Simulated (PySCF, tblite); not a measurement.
# C₄H₆BrO radical: geometry, infrared bands and EPR parameters

What infrared bands and EPR parameters should C₄H₆BrO radical (`C[C@@H](Br)[CH]C=O`) show?

The runs use tblite 0.8.0 and PySCF 2.14.0, with density-fitted response routines of our own; the level of theory stands in each step. All values are computed, except where a source is named. Atoms are numbered from 0 throughout.

**1. Starting geometry**

12 atoms, charge 0, multiplicity 2; geometry from: force field or distance geometry start.

Bonds of the start (Å): C0–C1 1.50, C1–Br2 1.97, C1–C3 1.49, C3–C4 1.46, C4–O5 1.22, C0–H6 1.10, C0–H7 1.10, C0–H8 1.09, C1–H9 1.10, C3–H10 1.09, C4–H11 1.10.

**2. Optimising the geometry with GFN2-xTB**

What the job is given:

```
{"job": {"kind": "relax", "xc": "GFN2-xTB", "basis": "xTB"}, "charge": 0, "multiplicity": 2}
C     -1.459300     0.134200    -0.481700
C     -0.437100    -0.233200     0.555600
Br    -0.978000    -1.909800     1.434100
C      0.908500    -0.471400    -0.034200
C      1.898400     0.601100    -0.023200
O      1.650200     1.714300     0.411600
H     -1.560000    -0.626700    -1.262800
H     -2.450700     0.272000    -0.022900
H     -1.196800     1.076700    -0.970300
H     -0.409400     0.502000     1.374200
H      1.163000    -1.399100    -0.537500
H      2.872300     0.339100    -0.468800
```

The run is started by

```sh
> OMP_NUM_THREADS=1 python probes_run.py task.json out
```

The driver reads the jobs from task.json and runs them one after another.

The log of the run:

```text
step      E/eV     max force
  0    -535.68135    1.365
  1    -535.73019    0.458
  2    -535.73936    0.310
  3    -535.74607    0.243
  4    -535.74924    0.215
  5    -535.75198    0.135
  6    -535.75329    0.085
  7    -535.75390    0.065
  8    -535.75439    0.083
  9    -535.75493    0.093
 10    -535.75545    0.083
 11    -535.75596    0.066
 12    -535.75654    0.084
 13    -535.75736    0.106
 14    -535.75846    0.125
 15    -535.75964    0.095
 16    -535.76071    0.085
 17    -535.76165    0.089
 18    -535.76242    0.092
 19    -535.76305    0.072
 20    -535.76353    0.060
 21    -535.76386    0.057
 22    -535.76412    0.052
 23    -535.76445    0.045
 24    -535.76498    0.067
 25    -535.76577    0.083
 26    -535.76680    0.098
 27    -535.76798    0.119
 28    -535.76935    0.126
 29    -535.77085    0.118
 30    -535.77232    0.112
 31    -535.77314    0.290
 32    -535.77445    0.095
 33    -535.77547    0.074
 34    -535.77756    0.110
 35    -535.77861    0.095
 36    -535.77992    0.100
 37    -535.78109    0.122
 38    -535.78306    0.156
 39    -535.77922    0.632
 40    -535.78739    0.183
 41    -535.78999    0.184
 42    -535.79433    0.289
 43    -535.79832    0.158
 44    -535.79984    0.125
 45    -535.80410    0.280
 46    -535.80707    0.121
 47    -535.81009    0.103
 48    -535.81245    0.133
 49    -535.81581    0.113
 50    -535.81857    0.133
 51    -535.82072    0.111
 52    -535.82263    0.094
 53    -535.82414    0.112
 54    -535.82511    0.120
 55    -535.82629    0.101
 56    -535.82717    0.080
 57    -535.82772    0.063
 58    -535.82816    0.054
 59    -535.82871    0.057
 60    -535.82926    0.046
 61    -535.82957    0.043
 62    -535.82968    0.024
 63    -535.82973    0.019
 64    -535.82979    0.017
 65    -535.82984    0.016
 66    -535.82988    0.016
 67    -535.82991    0.018
 68    -535.82994    0.018
 69    -535.82996    0.011
 70    -535.82998    0.014
 71    -535.82998    0.013
 72    -535.82999    0.008
```

The steps of the relaxation: (not every step is listed)

```tsv
step	energy from step 0 (eV)	largest force (eV/Å)
0	0.0000	1.3648
1	-0.0488	0.4577
2	-0.0580	0.3100
3	-0.0647	0.2426
4	-0.0679	0.2152
5	-0.0706	0.1352
6	-0.0719	0.0847
7	-0.0726	0.0651
8	-0.0730	0.0831
13	-0.0760	0.1062
18	-0.0811	0.0921
23	-0.0831	0.0453
28	-0.0880	0.1264
33	-0.0941	0.0740
38	-0.1017	0.1562
43	-0.1170	0.1577
48	-0.1311	0.1329
53	-0.1428	0.1125
58	-0.1468	0.0544
63	-0.1484	0.0186
67	-0.1486	0.0183
68	-0.1486	0.0177
69	-0.1486	0.0108
70	-0.1486	0.0143
71	-0.1486	0.0126
72	-0.1486	0.0081
```

Distances of close pairs at the start and the end, largest changes first:

```tsv
bond	before (Å)	after (Å)	change (Å)
C1–Br2	1.969	2.070	+0.102
C1–C3	1.488	1.450	-0.038
C3–C4	1.460	1.425	-0.035
C0–H7	1.101	1.087	-0.014
C1–H9	1.101	1.091	-0.010
C0–H6	1.095	1.088	-0.007
C0–C1	1.502	1.508	+0.006
C3–H10	1.086	1.079	-0.006
```

The final coordinates are the input of the step that follows.

**3. Harmonic vibrations with GFN2-xTB**

What the job is given:

```
{"job": {"kind": "ir", "xc": "GFN2-xTB", "basis": "xTB"}, "charge": 0, "multiplicity": 2}
C     -1.636180    -0.004559    -0.538282
C     -0.427353     0.016792     0.363748
Br    -0.581446    -1.593114     1.656024
C      0.861915    -0.206972    -0.262068
C      2.035360     0.437832     0.225662
O      2.047213     1.255783     1.133875
H     -1.649353    -0.903310    -1.151524
H     -2.553325     0.036163     0.044518
H     -1.600118     0.865886    -1.192204
H     -0.404064     0.864972     1.048838
H      0.939166    -0.925507    -1.063677
H      2.969383     0.155348    -0.290937
```

The log of the run:

```text
mode    cm-1     km/mol
  1      50.3      3.82
  2     149.6      5.13
  3     186.5     12.68
  4     217.9      0.93
  5     236.8      2.85
  6     259.6     14.31
  7     363.8      8.05
  8     434.5      1.56
  9     629.1      8.07
 10     698.7     18.56
 11     890.6      4.10
 12     916.6      6.78
 13    1013.1     11.10
 14    1066.1      2.25
 15    1099.3     18.10
 16    1133.8     20.00
 17    1188.3     20.70
 18    1239.3     10.36
 19    1369.1     15.54
 20    1377.0     57.68
 21    1404.1     22.09
 22    1470.8      9.52
 23    1477.4      6.05
 24    1599.0    167.66
 25    2804.3    121.61
 26    2979.1      0.95
 27    3022.1      6.43
 28    3039.6      9.82
 29    3046.4      9.52
 30    3094.2      5.76
```

Which atoms move in the most intense modes:

```tsv
cm⁻¹	km/mol	atoms
699	18.6	C4 42 %, C3 19 %, O5 15 %
1099	18.1	H9 27 %, C1 23 %, C0 12 %, H10 11 %
1134	20.0	H9 44 %, C1 21 %, C0 13 %
1188	20.7	H9 46 %, C3 19 %, H10 16 %, C1 12 %
1377	57.7	H11 40 %, C3 19 %, C4 15 %
1404	22.1	H8 28 %, H6 26 %, H7 25 %, C0 19 %
1599	167.7	C4 59 %, O5 39 %
2804	121.6	H11 94 %
```

**4. EPR parameters: B3LYP/def2-TZVP-core+pcH-1**

Same as in step 3 but for these lines:

```diff
@@ -1,2 +1,2 @@
-{"job": {"kind": "ir", "xc": "GFN2-xTB", "basis": "xTB"}, "charge": 0, "multiplicity": 2}
+{"job": {"kind": "epr", "basis": "pcH-1"}, "charge": 0, "multiplicity": 2}
 C     -1.636180    -0.004559    -0.538282
```

Method: UKS B3LYP, def2-TZVP-core on Br, pcH-1 on C H O, non-relativistic, mean-field spin-orbit, GIAO.

The log of the run:

```text
UKS, coarse grid
  cycle   1  E = -2805.25701005  |g| = 1.67e+00
  cycle   2  E = -2803.93660738  |g| = 1.78e+00
  cycle   3  E = -2804.73438484  |g| = 1.32e+00
  cycle   4  E = -2805.38729160  |g| = 3.05e-01
  cycle   5  E = -2805.42384518  |g| = 1.34e-01
  cycle   6  E = -2805.43235781  |g| = 4.24e-02
  cycle   7  E = -2805.43335689  |g| = 2.27e-02
  cycle   8  E = -2805.43367658  |g| = 7.52e-03
  cycle   9  E = -2805.43375980  |g| = 3.37e-03
  cycle  10  E = -2805.43377450  |g| = 1.78e-03
  cycle  11  E = -2805.43377715  |g| = 6.60e-04
UKS, final grid
  cycle   1  E = -2805.43379170  |g| = 6.52e-04
  cycle   2  E = -2805.43379161  |g| = 9.31e-04
  cycle   3  E = -2805.43379198  |g| = 1.33e-04
  cycle   4  E = -2805.43379200  |g| = 9.80e-05
  cycle   5  E = -2805.43379202  |g| = 3.67e-05
  cycle   6  E = -2805.43379202  |g| = 1.87e-05
E = -2805.43379202 Eh   <S^2> = 0.7644 (exact 0.7500)
g shifts (ppm)      1          2          3
  rmc          -230       -230       -230
  gc              2         53         50
  oz_so         267       1360      34685
  total          40       1183      34505
hyperfine (MHz)  atom isotope    a_iso     a_fc   dipolar eigenvalues
    0   13C      11.70      11.80     -1.56     -1.37      2.94
    1   13C     -13.89     -13.63     -6.29      1.52      4.76
    2  79Br     117.78      87.04   -162.27   -151.32    313.58
    3   13C      59.72      59.88    -59.16    -58.00    117.17
    4   13C     -35.76     -35.84    -12.86      3.13      9.73
    5   17O     -20.03     -19.61    -91.66     45.69     45.97
    6    1H      -1.62      -1.57     -2.26     -1.83      4.09
    7    1H       5.17       5.16     -1.51     -0.88      2.39
    8    1H      -3.28      -3.28     -2.78     -1.80      4.58
    9    1H       7.06       7.15     -3.64     -2.96      6.60
   10    1H     -45.57     -45.55    -27.54     -1.83     29.37
   11    1H      -1.06      -1.09     -4.73     -2.43      7.16
```

It took 2.4 min on 1 thread of Arm Neoverse V1, shared host; peak memory 1.1 GiB.

Principal g values 2.00236, 2.00350, 2.03682; g(iso) = 2.01423, against 2.00232 for a free electron.

Hyperfine couplings; where a row names several nuclei, a(iso) is their mean (it holds for fast rotation or exchange) and the dipolar term the largest among them:

```tsv
nuclei	isotope	a(iso) (MHz)	a(iso) (G, at g = 2.0023)	largest dipolar term (MHz)
Br2	79Br	117.8	42.0	313.6
C3	13C	59.7	21.3	117.2
H10	1H	-45.6	-16.3	29.4
C4	13C	-35.8	-12.8	-12.9
O5	17O	-20.0	-7.1	-91.7
C1	13C	-13.9	-5.0	-6.3
C0	13C	11.7	4.2	2.9
H9	1H	7.1	2.5	6.6
H11	1H	-1.1	-0.4	7.2
H6, H7, H8	1H	0.1	0.0	4.6
```

Mulliken spin populations:

```tsv
atom	value (e)
C0	0.01
C1	-0.08
Br2	0.17
C3	0.75
C4	-0.11
O5	0.30
H6	0.00
H7	0.00
H8	0.00
H9	0.00
H10	-0.03
H11	0.00
```

In first order the couplings over 0.8 MHz of 79Br, 1H give 32 distinct lines over 145.2 G, if the averaged nuclei exchange fast; the same motion can average rows kept apart here too.

The fields below are evaluated on a grid from the run's orbitals.

ELF in a plane through or near 6 of the atoms.

Ten even steps from ' ' (0.00) to '@' (1.00):
```
                                                        
                                                        
                                                        
                                                        
                                                        
          ..::----::      ....                          
          ::==++++==..    ==**==::    ::****::          
          ::==++**==..  ..**##**==..--@@@@@@%%..        
            ::++##++--..--++--..**++##@@@@@@@@--        
          ..==++::::%%++**%%--++@@**==@@@@@@##..        
        ..++%%%%::::@@----@@####%%::..######--          
      ::%%@@@@@@%%**%%::..**==--++==++##--..            
      ::@@@@@@@@##::==**##**..  ::##@@%%==..            
        ##@@@@@@==  ::**##**..  ..**%%##==..            
        ::**##++    ..++**==      ::====..              
                      ..::..                            
                                                        
                                                        
                                                        
                                                        
```
The map spans 11.0 Å across and 8.2 Å up, centred on the molecule. Atoms in the plane (x, y in Å): C0 (1.7, -0.3), C1 (0.4, 0.4), C3 (-0.8, -0.4), C4 (-2.1, -0.1), H7 (2.5, 0.5), H11 (-2.9, -0.8).

On the surface of density 0.002 e/bohr³ the electrostatic potential runs from -1.58 V near O5 to 1.41 V near H10.

The spin density lies nearest to C3 43 %; O5 23 %; Br2 16 %; C4 7 % (both signs).

**5. What came out**

```
                                                                  quantity                   value
                                 strongest single infrared mode (GFN2-xTB)   1599 cm⁻¹, 168 km/mol
                                              zero-point energy (GFN2-xTB)           55.0 kcal/mol
                                                            g(iso) (B3LYP)                 2.01423
                                                                      ⟨S²⟩      0.764 (exact 0.75)
                                        largest a(iso) (averaged by class)  79Br on Br2, 117.8 MHz
potential on the surface of density 0.002 e/bohr³, 1st and 99th percentile      -1.58 V and 1.41 V
```

In words: Over 72 steps the energy fell by 0.149 eV; of the close pairs, C1–Br2 changed most, 1.969 to 2.070 Å. No mode is imaginary among the 30: a minimum at this level. The strongest single mode, at 1599 cm⁻¹, moves mainly C4 and O5. Unscaled tight-binding wavenumbers are off by several per cent, some by more. Its intensities can rank the bands wrongly. The largest share of the spin, 0.75 e, sits on C3. The isotropic g lies 11.9 ppt above the free-electron value. The hyperfine terms hold no scalar relativity, which the heavier nuclei need. The conformer search (at its own cheap level) found a structure 0.5 kcal/mol lower, so these spectra needn't be the molecule's.
